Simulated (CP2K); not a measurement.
**GFN2-xTB run of GeIClF (SMILES [F][Ge]([Cl])[I])**

Aim: the energy difference between two shapes of GeIClF at GFN2-xTB, from 2 runs. 

The results are computed with CP2K 2026.2.

4 further runs of the same task are left out: 2 that didn't finish, 2 set aside as unsound or not needed.

**1. The structure to begin with**

The species is GeIClF (4 atoms), meant as a doublet with charge 0. SMILES: `[F][Ge]([Cl])[I]`. Geometry: a GFN2-xTB relaxation, a rough one for these elements and not checked as a minimum.

Bond lengths: F1–Ge2 1.840 Å, Ge2–Cl3 2.174 Å, Ge2–I4 2.617 Å. Angles: F1–Ge2–Cl3 101.4°, F1–Ge2–I4 104.0°, Cl3–Ge2–I4 110.4°.

**2. Energy and forces at GFN2-xTB**

mol.inp reads:

```
&FORCE_EVAL
   METHOD QS
   &DFT
      MULTIPLICITY 2
      UKS T
      &QS
         METHOD XTB
         EPS_DEFAULT 1.0E-10
         &XTB
            GFN_TYPE TBLITE
            &TBLITE
               METHOD GFN2
            &END TBLITE
            CHECK_ATOMIC_CHARGES F
         &END XTB
      &END QS
      ! isolated system
      &POISSON
         PERIODIC NONE
         POISSON_SOLVER ANALYTIC
      &END POISSON
      ! self-consistent field
      &SCF
         SCF_GUESS ATOMIC
         EPS_SCF 1.0E-07
         MAX_SCF 150
         ADDED_MOS 4
         &DIAGONALIZATION
            ALGORITHM STANDARD
         &END DIAGONALIZATION
         &MIXING
            METHOD DIRECT_P_MIXING
            ALPHA 0.4
         &END MIXING
      &END SCF
      &PRINT
         &MOMENTS
            PERIODIC F
            REFERENCE COM
            MAX_MOMENT 1
         &END MOMENTS
         &MO ON
            ENERGIES T
            OCCUPATION_NUMBERS T
            NDIGITS 6
            &EACH
               QS_SCF 0
            &END EACH
            ADD_LAST NUMERIC
         &END MO
         &HIRSHFELD OFF
         &END HIRSHFELD
      &END PRINT
   &END DFT
   ! atoms, cell and kinds
   &SUBSYS
      ! box in angstrom
      &CELL
         ABC 10.7 9 11.9
         PERIODIC NONE
      &END CELL
      &COORD
         F     -1.744610    -0.227210     0.135390
         Ge    -0.118050     0.633250     0.167600
         Cl     0.874520    -0.387290     1.810020
         I      0.988140    -0.018750    -2.113000
      &END COORD
      &TOPOLOGY
         &CENTER_COORDINATES
         &END CENTER_COORDINATES
      &END TOPOLOGY
   &END SUBSYS
   ! extra output
   &PRINT
      &FORCES ON
      &END FORCES
   &END PRINT
&END FORCE_EVAL

&GLOBAL
   PROJECT_NAME mol
   RUN_TYPE ENERGY_FORCE
   PRINT_LEVEL MEDIUM
&END GLOBAL
```

Launch:

```bash
$ OMP_NUM_THREADS=1 cp2k.psmp -i mol.inp > mol.out 2>&1
```

The program printed:

```text
CP2K| version string:                                       CP2K version 2026.2
[...]
 GLOBAL| Method name                                                        CP2K
[...]
 GLOBAL| Run type                                                   ENERGY_FORCE
[...]
                             - Atoms:                                          4
[...]
                             - Spherical basis functions:                     31
[...]
 Number of electrons:                                                         13
[...]
  *** SCF run converged in    28 steps ***
[...]
  Fermi energy:                                                -0.42146566358180
[...]
 TB_DIPOLE| Moment [Debye]          1.58382513       1.81232503      -0.28985437
 TB_DIPOLE| Derivative [a.u.]       0.00000000       0.00000000       0.00000000
[...]
 ENERGY| Total FORCE_EVAL ( QS ) energy [hartree]            -15.169155187715084
 FORCES| Atomic forces [hartree/bohr]
 FORCES|   Atom     x               y               z               |f|
 FORCES|      1  3.34170005E-04  1.34614322E-04  1.20563355E-05   3.60466314E-04
 FORCES|      2 -1.52153732E-04 -1.83052630E-04 -3.32596899E-04   4.08998436E-04
 FORCES|      3 -1.87404476E-05 -3.00809888E-05  3.64833733E-05   5.08636097E-05
 FORCES|      4 -1.63275826E-04  7.85192966E-05  2.84057191E-04   3.36916552E-04
 FORCES| Sum     2.72947897E-17 -2.42861287E-17  7.04731412E-19
 FORCES| Total atomic force                                       3.65420065E-17
[...]
```

It took 0.51 s on 1 thread of Arm Neoverse N1, shared host; peak memory 0.14 GiB.

**3. The distorted shape at the same level**

qs.inp reads:

```
&GLOBAL
   PROJECT_NAME qs
   RUN_TYPE ENERGY_FORCE
   PRINT_LEVEL MEDIUM
&END
&FORCE_EVAL
   METHOD Quickstep
   &DFT
      MULTIPLICITY 2
      SPIN_POLARIZED T
      &QS
         METHOD XTB
         EPS_DEFAULT 1.0E-10
         &XTB
            GFN_TYPE TBLITE
            &TBLITE
               METHOD GFN2
            &END
            CHECK_ATOMIC_CHARGES F
         &END
      &END
      ! no periodic images
      &POISSON
         PERIODIC NONE
         POISSON_SOLVER ANALYTIC
      &END
      ! self-consistent field
      &SCF
         SCF_GUESS ATOMIC
         EPS_SCF 1.0E-07
         MAX_SCF 150
         ADDED_MOS 4
         &DIAGONALIZATION
            ALGORITHM STANDARD
         &END
         &MIXING
            METHOD DIRECT_P_MIXING
            ALPHA 0.4
         &END
      &END
      &PRINT
         &MOMENTS
            PERIODIC F
            REFERENCE COM
            MAX_MOMENT 1
         &END
         &MO ON
            ENERGIES T
            OCCUPATION_NUMBERS T
            NDIGITS 6
            &EACH
               QS_SCF 0
            &END
            ADD_LAST NUMERIC
         &END
         &HIRSHFELD OFF
         &END
      &END
   &END
   &SUBSYS
      &CELL
         ABC 10.8 9 11.9
         PERIODIC NONE
      &END
      &COORD
         F     -1.799868    -0.214509     0.112934
         Ge    -0.203729     0.646058     0.193486
         Cl     0.929343    -0.372904     1.853491
         I      1.022414    -0.047057    -2.088012
      &END
      &TOPOLOGY
         &CENTER_COORDINATES
         &END
      &END
   &END
   ! extra output
   &PRINT
      &FORCES ON
      &END
   &END
&END
```

Launch:

```bash
$ OMP_NUM_THREADS=1 cp2k.psmp qs.inp > qs.out
```

The program printed:

```text
CP2K| version string:                                       CP2K version 2026.2
[...]
 GLOBAL| Method name                                                        CP2K
[...]
 GLOBAL| Run type                                                   ENERGY_FORCE
[...]
                             - Atoms:                                          4
[...]
                             - Spherical basis functions:                     31
[...]
 Number of electrons:                                                         13
[...]
  *** SCF run converged in    27 steps ***
[...]
  Fermi energy:                                                -0.42655901359814
[...]
 TB_DIPOLE| Moment [Debye]          1.18181180       1.90179506      -0.27008589
 TB_DIPOLE| Derivative [a.u.]       0.00000000       0.00000000       0.00000000
[...]
 ENERGY| Total FORCE_EVAL ( QS ) energy [hartree]            -15.167459918036005
 FORCES| Atomic forces [hartree/bohr]
 FORCES|   Atom     x               y               z               |f|
 FORCES|      1 -2.29709221E-03 -2.08118519E-03  8.02173779E-04   3.20178812E-03
 FORCES|      2  1.28600689E-02 -4.86616103E-03 -1.68010237E-04   1.37509681E-02
 FORCES|      3 -6.53163425E-03  4.44636769E-03 -6.42459537E-03   1.01837055E-02
 FORCES|      4 -4.03134249E-03  2.50097853E-03  5.79043183E-03   7.48570081E-03
 FORCES| Sum    -3.72965547E-17 -1.56125113E-17 -1.30104261E-17
 FORCES| Total atomic force                                       4.24741650E-17
[...]
```

Wall time 0.52 s (1 thread of Arm Neoverse N1, shared host); peak memory 0.14 GiB.

**4. Outcome**

Level: GFN2-xTB.

```
                                                  quantity         value
                                 first shape: total energy  -15.16916 Eh
    first shape: dipole moment (from atomic charges alone)        2.42 D
           first shape: HOMO energy (highest over α and β)     -11.57 eV
            first shape: LUMO energy (lowest over α and β)     -11.37 eV
                     first shape: largest force on an atom    0.021 eV/Å
                             distorted shape: total energy  -15.16746 Eh
distorted shape: dipole moment (from atomic charges alone)        2.26 D
       distorted shape: HOMO energy (highest over α and β)     -11.71 eV
        distorted shape: LUMO energy (lowest over α and β)     -11.50 eV
                 distorted shape: largest force on an atom    0.707 eV/Å
                    energy change with the atoms displaced      0.046 eV
```

**Reading.** With the atoms displaced the energy rises by 0.05 eV (1.1 kcal/mol). The dipole (first shape) comes from point charges on the atoms alone, without atomic dipoles, so it is partial. The dipole (distorted shape) comes from point charges on the atoms alone, without atomic dipoles, so it is partial.
